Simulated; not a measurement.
**BLYP/def2-SVP run of C5H6 (2-methyl-1-buten-3-yne)**

Aim: the electronic atomisation energy of C5H6 (2-methyl-1-buten-3-yne) at BLYP/def2-SVP, from 3 runs. 

The results are computed with an electronic-structure code.

29 further runs of the same task are left out: 29 set aside as unsound or not needed.

### 1 Starting point

C5H6 has 11 atoms, charge 0, and is taken as a singlet. SMILES: `C#CC(=C)C`. The shape is that of a PBE0-D4/def2-TZVP optimisation.

Bond lengths: C1–C2 1.203 Å, C2–C3 1.426 Å, C3–C4 1.335 Å, C3–C5 1.500 Å, C1–H6 1.064 Å, C4–H7 1.084 Å, C4–H8 1.082 Å, C5–H9 1.093 Å, C5–H10 1.093 Å, C5–H11 1.090 Å. Some angles: C1–C2–C3 177.6°, C2–C3–C4 120.8°, C2–C3–C5 116.1°, C4–C3–C5 123.1°, C2–C1–H6 179.2°, C3–C4–H7 120.7°, C3–C4–H8 121.4°, C3–C5–H9 110.6°, C3–C5–H10 110.6°, C3–C5–H11 110.8°.

### 2 A single-point energy at BLYP/def2-SVP

The input, input.yaml:

```yaml
crystal:
  periodic: [false, false, false]
  atoms:
    - symbol: C
      position_ang: [-1.345100, 1.765600, 1.023600]
    - symbol: C
      position_ang: [-0.786700, 0.836000, 0.502900]
    - symbol: C
      position_ang: [-0.073000, -0.237900, -0.105500]
    - symbol: C
      position_ang: [-0.718400, -1.309500, -0.570900]
    - symbol: C
      position_ang: [1.416500, -0.080200, -0.182900]
    - symbol: H
      position_ang: [-1.852900, 2.580700, 1.482100]
    - symbol: H
      position_ang: [-0.174900, -2.125300, -1.033200]
    - symbol: H
      position_ang: [-1.795300, -1.393800, -0.500600]
    - symbol: H
      position_ang: [1.842600, 0.040200, 0.816500]
    - symbol: H
      position_ang: [1.678700, 0.815000, -0.752400]
    - symbol: H
      position_ang: [1.874100, -0.947800, -0.659100]
basis:
  gaussian:
    orbitals: def2-SVP
magnetization:
  spin_polarized: false
  initial_magnetization: 0
hamiltonian:
  xc: {name: BLYP}
accuracy: high
output:
  orbitals: {seedname: orbitals}
```

Command:

```sh
$ dft run input.yaml --threads 1 --pin off --max-ram 3480MiB --events-out events.jsonl --progress --plain --runs-dir runs
```

Standard output:

```text
Warning: RAYON_NUM_THREADS=1 ignored (pool sized by the plan → 1); use --threads N
Functional definition: BLYP
  name "BLYP"
  parameter beta = 0.0042
  parameter a = 0.04918
  parameter b = 0.132
  parameter c = 0.2533
  parameter d = 0.349
  exchange = b88_x(beta = beta)
  correlation = lyp_c(a = a, b = b, c = c, d = d)
2386 factors; integrals over basis functions are off by at most 8.0e-9 eV
mean field evaluation 1: about -5262.0790 eV, gradient 6.5e1 eV
mean field evaluation 2: about -5253.4981 eV, gradient 8.5e1 eV
mean field evaluation 4: about -5273.6724 eV, gradient 9.5e0 eV
mean field evaluation 8: about -5273.8845 eV, gradient 6.0e-2 eV
mean field evaluation 16: about -5273.8739 eV, gradient 2.2e-5 eV
mean field -5273.87392426 eV, -193.8112919566 hartree, gradient 3.0e-8 eV, S^2 0.000000; 0 other end points of the search recorded, 0 dependent functions left out
reference -5273.87398671 eV, -193.8112942514 hartree; 18, 18 occupied and 82, 82 virtual orbitals, 2386 factors
Total energy: -5273.87398671 eV, -193.8112942514 hartree
```

Wall time 12 s (1 thread of Arm Neoverse N1, shared host); peak memory 0.28 GiB.

### 3 The C atom, same level

The input, in.yaml:

```yaml
basis:
  gaussian:
    orbitals: def2-SVP
crystal:
  periodic: [false, false, false]
  atoms:
    - {symbol: C, position_ang: [0.000000, 0.000000, 0.000000]}
magnetization:
  spin_polarized: true
  initial_magnetization: 2
hamiltonian:
  xc: {name: BLYP}
accuracy: high
```

Run the same way, it converges to -37.80070 Eh (log not shown).

### 4 The H atom at the same level

The input, input.yaml:

```yaml
crystal:
  periodic: [false, false, false]
  atoms:
    - {symbol: H, position_ang: [0.000000, 0.000000, 0.000000]}
basis:
  gaussian: {orbitals: def2-SVP}
hamiltonian: {xc: {name: BLYP}}
accuracy: high
magnetization: {spin_polarized: true, initial_magnetization: 1}
```

Run the same way, it converges to -0.49640 Eh (log not shown).

### 5 Outcome

At BLYP/def2-SVP:

| quantity | value |
| --- | --- |
| molecule: total energy | -193.81129 Eh |
| molecule: HOMO energy | -5.63 eV |
| molecule: LUMO energy | -1.30 eV |
| molecule: HOMO–LUMO gap | 4.33 eV |
| C atom: total energy | -37.80070 Eh |
| C atom: ⟨S²⟩ | 2.002 |
| H atom: total energy | -0.49640 Eh |
| H atom: ⟨S²⟩ | 0.750 |
| electronic atomisation energy | 49.780 eV |

Taking the molecule apart into free atoms costs 49.78 eV (4803 kJ/mol), before zero-point energy and without spin-orbit coupling.
